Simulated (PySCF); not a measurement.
# C₆H₁₀O₂: a tour of settings, part 3 of 3

PySCF 2.14.0. Atoms count from 0.

## (6) Indirect couplings: PBE0/LANL2DZ

What the job is given:

```
{"job": {"kind": "j", "xc": "PBE0", "basis": "LANL2DZ", "scf": {"max_cycle": 99}}, "charge": 0, "multiplicity": 1}
C      2.852579     0.436840     0.611434
O      1.721150     0.702808    -0.407289
C      0.504594    -0.241260    -0.278237
C     -0.583624     0.095939    -1.529778
C     -2.110945    -0.341477    -0.962094
C     -1.987281    -0.136607     0.686905
O     -1.337173     1.184146     1.128410
C     -0.434086    -0.061574     1.104159
H      2.519756     0.714861     1.735571
H      3.766210     1.138650     0.285949
H      3.204043    -0.718263     0.581137
H      0.879151    -1.398525    -0.311930
H     -0.532776     1.277776    -1.720025
H     -0.285711    -0.468721    -2.540685
H     -2.351050    -1.494507    -1.194436
H     -2.976662     0.337739    -1.436028
H     -2.827639    -0.578570     1.407828
H     -0.030173    -0.442306     2.158957
```

Method: PBE0/LANL2DZ indirect spin-spin coupling, non-relativistic, gas phase.

What it wrote:

```text
final grid: 143384 points
cycle   1  E = -384.2425326351  dE = -8.497e-02  |g| = 8.692e-01  |ddm| = 3.961e+00
cycle   2  E = -383.5684378938  dE =  6.741e-01  |g| = 1.970e+00  |ddm| = 3.250e+00
cycle   3  E = -384.4228917074  dE = -8.545e-01  |g| = 8.228e-02  |ddm| = 2.368e+00
cycle   4  E = -384.4226319334  dE =  2.598e-04  |g| = 9.409e-02  |ddm| = 1.682e-01
cycle   5  E = -384.4245679954  dE = -1.936e-03  |g| = 1.528e-02  |ddm| = 9.028e-02
cycle   6  E = -384.4246256609  dE = -5.767e-05  |g| = 3.124e-03  |ddm| = 1.852e-02
cycle   7  E = -384.4246280667  dE = -2.406e-06  |g| = 8.533e-04  |ddm| = 4.817e-03
cycle   8  E = -384.4246282747  dE = -2.080e-07  |g| = 2.232e-04  |ddm| = 1.304e-03
cycle   9  E = -384.4246282883  dE = -1.361e-08  |g| = 7.842e-05  |ddm| = 3.575e-04
cycle  10  E = -384.4246282901  dE = -1.759e-09  |g| = 1.600e-05  |ddm| = 1.116e-04
cycle  11  E = -384.4246282902  dE = -7.662e-11  |g| = 4.800e-06  |ddm| = 3.270e-05
converged SCF energy = -384.4246282902

Indirect spin-spin couplings (Hz)
  i      j    bonds     total        FC       PSO       DSO        SD
  0 C    1 O    1     35.013    35.695    -0.584    -0.098         -
  0 C    2 C    2     -5.082    -4.804    -0.277    -0.002         -
  0 C    3 C    3      5.087     5.152    -0.010    -0.056         -
  0 C    4 C    4      0.375     0.415     0.007    -0.048         -
  0 C    7 C    3      0.424     0.414    -0.016     0.026         -
  0 C    8 H    1    167.736   166.961     0.206     0.568         -
  0 C    9 H    1    177.258   176.556     0.173     0.529         -
  0 C   10 H    1    162.319   161.524     0.229     0.566         -
  0 C   11 H    3      1.812     1.761     0.001     0.051         -
  0 C   12 H    4     -0.676    -0.529     0.057    -0.204         -
  0 C   13 H    4     -0.509    -0.369     0.058    -0.199         -
  0 C   15 H    5      0.385     0.517     0.073    -0.205         -
  0 C   16 H    5     -0.180    -0.058     0.066    -0.188         -
  1 O    2 C    1     40.508    39.880     0.757    -0.130         -
  1 O    3 C    2    -10.208   -10.261     0.075    -0.022         -
  1 O    4 C    3     -2.358    -2.427     0.049     0.020         -
  1 O    5 C    3     -0.389    -0.464     0.052     0.023         -
  1 O    7 C    2     -1.472    -1.753     0.302    -0.021         -
  1 O    8 H    2     -3.659    -3.249    -0.471     0.061         -
  1 O    9 H    2    -15.257   -14.626    -0.664     0.033         -
  1 O   10 H    2     -2.978    -2.548    -0.494     0.064         -
  1 O   11 H    2     -3.589    -3.354    -0.245     0.011         -
  1 O   12 H    3     -1.597    -1.331    -0.131    -0.134         -
  1 O   13 H    3      0.225     0.306    -0.091     0.010         -
  1 O   15 H    4     -0.166    -0.199    -0.066     0.099         -
  1 O   17 H    3     -0.079    -0.089    -0.023     0.034         -
  2 C    3 C    1     51.722    52.301    -0.792     0.213         -
  2 C    4 C    2     -0.589    -0.504    -0.132     0.047         -
  2 C    5 C    2      4.133     4.246    -0.160     0.047         -
  2 C    6 O    2     -2.550    -2.416    -0.121    -0.014         -
  2 C    7 C    1     52.155    53.095    -1.187     0.247         -
  2 C    8 H    3      0.476     0.524    -0.069     0.021         -
  2 C    9 H    3     11.297    11.620     0.039    -0.362         -
  2 C   10 H    3      2.379     2.365    -0.085     0.100         -
  2 C   11 H    1    180.117   179.232    -0.057     0.942         -
  2 C   12 H    2     -8.785    -8.911     0.002     0.124         -
  2 C   13 H    2     -2.776    -2.746    -0.072     0.042         -
  2 C   14 H    3      0.177     0.133     0.035     0.008         -
  2 C   15 H    3      6.511     6.632     0.114    -0.234         -
  2 C   16 H    3      0.885     1.049     0.099    -0.263         -
  2 C   17 H    2      9.550     9.692    -0.122    -0.019         -
  3 C    4 C    1     45.004    45.129    -0.299     0.174         -
  3 C    5 C    2     -3.049    -3.003    -0.092     0.046         -
  3 C    6 O    3     -0.445    -0.355    -0.077    -0.014         -
  3 C    7 C    2      0.389     0.462    -0.124     0.051         -
  3 C    8 H    4     -0.506    -0.380     0.063    -0.189         -
  3 C    9 H    4      0.295     0.431     0.062    -0.199         -
  3 C   10 H    4     -0.569    -0.482     0.062    -0.149         -
  3 C   11 H    2     -2.504    -2.474    -0.049     0.019         -
  3 C   12 H    1    171.412   170.335     0.337     0.739         -
  3 C   13 H    1    169.995   168.828     0.486     0.680         -
  3 C   14 H    2     -5.217    -5.189     0.013    -0.041         -
  3 C   15 H    2     -2.151    -2.164     0.062    -0.050         -
  3 C   16 H    3      3.984     4.165     0.137    -0.318         -
  3 C   17 H    3      4.280     4.474     0.120    -0.314         -
  4 C    5 C    1     49.221    49.860    -0.840     0.201         -
  4 C    6 O    2     -2.649    -2.411    -0.235    -0.003         -
  4 C    7 C    2      0.157     0.239    -0.107     0.026         -
  4 C   10 H    5     -0.152    -0.074     0.062    -0.140         -
  4 C   11 H    3      0.347     0.353     0.012    -0.018         -
  4 C   12 H    2     -5.648    -5.645     0.008    -0.011         -
  4 C   13 H    2     -1.310    -1.314     0.072    -0.068         -
  4 C   14 H    1    163.937   162.742     0.531     0.663         -
  4 C   15 H    1    169.924   168.803     0.473     0.649         -
  4 C   16 H    2      9.255     9.386     0.007    -0.139         -
  4 C   17 H    3      0.559     0.762     0.113    -0.315         -
  5 C    6 O    1     29.018    29.287    -0.151    -0.117         -
  5 C    7 C    1     37.380    37.852    -0.694     0.223         -
  5 C    8 H    5     -0.205    -0.105     0.021    -0.121         -
  5 C   11 H    3     -0.404    -0.355     0.005    -0.055         -
  5 C   12 H    3      0.420     0.429     0.035    -0.043         -
  5 C   13 H    3      7.059     7.207     0.112    -0.260         -
  5 C   14 H    2     -1.752    -1.832     0.026     0.055         -
  5 C   15 H    2     -7.312    -7.341     0.018     0.010         -
  5 C   16 H    1    218.315   217.542    -0.057     0.830         -
  5 C   17 H    2     -2.329    -2.179     0.022    -0.172         -
  6 O    7 C    1     28.820    29.374    -0.433    -0.121         -
  6 O   11 H    3     -1.356    -1.514    -0.015     0.173         -
  6 O   12 H    4     -0.167    -0.062    -0.002    -0.102         -
  6 O   14 H    3     -1.573    -1.735    -0.026     0.187         -
  6 O   15 H    3      0.271     0.359    -0.110     0.022         -
  6 O   16 H    2     -6.142    -5.685    -0.558     0.101         -
  6 O   17 H    2     -6.341    -5.794    -0.635     0.088         -
  7 C    8 H    4      0.306     0.110    -0.095     0.291         -
  7 C    9 H    4     -0.564    -0.438     0.047    -0.173         -
  7 C   10 H    4      0.312     0.279    -0.001     0.034         -
  7 C   11 H    2      8.130     8.032    -0.062     0.160         -
  7 C   12 H    3      0.307     0.304     0.024    -0.020         -
  7 C   13 H    3      7.301     7.445     0.109    -0.253         -
  7 C   14 H    3      0.192     0.276     0.014    -0.098         -
  7 C   15 H    3      7.163     7.370     0.088    -0.295         -
  7 C   16 H    2     -2.466    -2.311     0.022    -0.176         -
  7 C   17 H    1    216.351   215.532    -0.074     0.893         -
  8 H    9 H    2    -13.663   -12.502     0.542    -1.703         -
  8 H   10 H    2     -9.578    -8.531     0.521    -1.568         -
  8 H   12 H    5     -0.436    -0.007     0.149    -0.579         -
  8 H   13 H    5     -0.571     0.055     0.315    -0.940         -
  8 H   14 H    6     -0.405    -0.011     0.232    -0.625         -
  8 H   15 H    6     -0.477    -0.034     0.245    -0.688         -
  8 H   16 H    6     -0.292     0.033     0.173    -0.498         -
  8 H   17 H    5      1.098     0.159    -0.514     1.452         -
  9 H   10 H    2    -14.524   -13.335     0.539    -1.727         -
  9 H   11 H    4     -1.504    -0.689     0.307    -1.122         -
  9 H   12 H    5     -0.442    -0.047     0.111    -0.505         -
  9 H   13 H    5     -0.473    -0.016     0.185    -0.642         -
  9 H   14 H    6     -0.495    -0.022     0.249    -0.723         -
  9 H   15 H    6     -0.293     0.164     0.238    -0.695         -
  9 H   16 H    6     -0.514     0.037     0.271    -0.823         -
  9 H   17 H    5     -0.458     0.028     0.210    -0.697         -
 10 H   11 H    4      1.199     0.325    -0.538     1.412         -
 10 H   12 H    5     -0.619    -0.014     0.271    -0.876         -
 10 H   13 H    5     -0.202     0.036     0.111    -0.348         -
 10 H   14 H    6     -0.211     0.010     0.139    -0.360         -
 10 H   15 H    6     -0.473    -0.006     0.275    -0.743         -
 10 H   16 H    6     -0.383     0.000     0.213    -0.596         -
 10 H   17 H    5      0.200    -0.007    -0.118     0.325         -
 11 H   12 H    3      7.052     8.153     0.550    -1.651         -
 11 H   13 H    3      4.716     4.511    -0.139     0.344         -
 11 H   15 H    4     -1.080    -0.319     0.442    -1.204         -
 11 H   16 H    4     -0.610    -0.099     0.255    -0.766         -
 11 H   17 H    3     -0.237    -0.311    -0.039     0.113         -
 12 H   13 H    2    -14.938   -14.174     0.541    -1.304         -
 12 H   14 H    3      9.205    10.349     0.565    -1.709         -
 12 H   15 H    3      6.069     5.879    -0.155     0.346         -
 12 H   16 H    4     -1.062    -0.194     0.450    -1.319         -
 12 H   17 H    4     -1.239    -0.354     0.438    -1.322         -
 13 H   14 H    3      5.396     5.322    -0.096     0.171         -
 13 H   15 H    3      0.408     0.934     0.265    -0.791         -
 13 H   16 H    4      0.150     0.961     0.472    -1.283         -
 14 H   15 H    2    -14.454   -13.583     0.633    -1.503         -
 14 H   16 H    3      0.168     0.290     0.025    -0.147         -
 14 H   17 H    4     -0.703    -0.109     0.278    -0.871         -
 15 H   16 H    3     -0.591    -0.168     0.208    -0.630         -
 15 H   17 H    4     -0.987    -0.007     0.498    -1.478         -
 16 H   17 H    3      1.166     1.403     0.072    -0.308         -
```

Run time: 16 s. Hardware: 1 thread of AMD EPYC 7R43, shared host; peak memory 0.62 GiB.

All coordinates were scaled by 1.1, so these values belong to a distorted geometry and are kept out of the summary. Its HOMO lies at -7.11 eV, against -5.61 eV in step 3 (BP86/6-311G**), a different level, so the two don't compare directly.

## (7) Comparing the runs: NMR shifts

Shifts (ppm) of some atoms, chosen among heavy atoms and hydrogens apart, with basis size and wall time:

| run | C2 | C7 | C3 | H11 | H17 | O1 | O6 | functions | time |
| --- | --- | --- | --- | --- | --- | --- | --- | --- | --- |
| BP86/6-31++G** | 87.5 | 51.7 | 29.3 | 4.02 | 3.49 | 41.2 | 26.8 | 204 | 61 s |
| OLYP/pcseg-1 | 90.1 | 54.4 | 32.1 | 3.63 | 3.19 | 45.4 | 34.6 | 162 | 34 s |

## (8) Comparing the runs: spin-spin couplings

Couplings (Hz), each a mean over the pairs like the one named, with basis size and wall time:

| run | C5–H16 | C7–H17 | C2–H11 | C0–H8 | C3–H12 | C3–H13 | C4–H15 | functions | time |
| --- | --- | --- | --- | --- | --- | --- | --- | --- | --- |
| BP86/6-311G** | 156.4 | 154.5 | 118.9 | 118.2 | 116.8 | 116.3 | 115.2 | 204 | 84 s |
| OLYP/MINI | 94.9 | 93.4 | 73.9 | 71.2 | 71.0 | 74.5 | 73.3 | 50 | 12 s |

## (9) Summary of results

This closing draws on all 3 parts.

```
                                                               quantity                                               value
                                13C shifts against TMS (BP86/6-31++G**)              87.5, 58.7, 54.2, 51.7, 29.3, 29.3 ppm
1H shifts against TMS (BP86/6-31++G**, means over atoms taken as alike)  4.02, 3.83, 3.49, 3.30, 2.08, 1.86, 1.76, 1.56 ppm
                                17O shifts against H2O (BP86/6-31++G**)                                      41.2, 26.8 ppm
                          largest coupling of the table (BP86/6-311G**)                            1J(C,H) C5–H16, 156.4 Hz
                                               range of the shift of O6                                    26.8 to 34.6 ppm
                               range of J(C5,H16), mean over like pairs                                    94.9 to 156.4 Hz
                                          property runs in this session     5, of which 0 failed and 2 gave unsound results
```

What this shows: Single values in the summary come from the first run of each kind that ended normally (BP86/6-31++G**; BP86/6-311G**), which need not be the best level. At BP86/6-31++G**: The largest span, 199 ppm, is at O6, where the paramagnetic term is -68 ppm. In the run at BP86/6-311G**, the largest coupling of the table is C5–H16, 156.4 Hz, of which the Fermi-contact term gives 155.3 Hz. Couplings across rotatable bonds belong to this one conformer; where others are populated, the observed values are averages. In ppm, O6 moves most: its shift spreads over 7.8 ppm, from 26.8 (BP86/6-31++G**) to 34.6 (OLYP/pcseg-1). The coupling C5–H16, as a mean over pairs of its kind, runs from 94.9 Hz (OLYP/MINI) to 156.4 Hz (BP86/6-311G**). Couplings from bases without tight functions are rough.
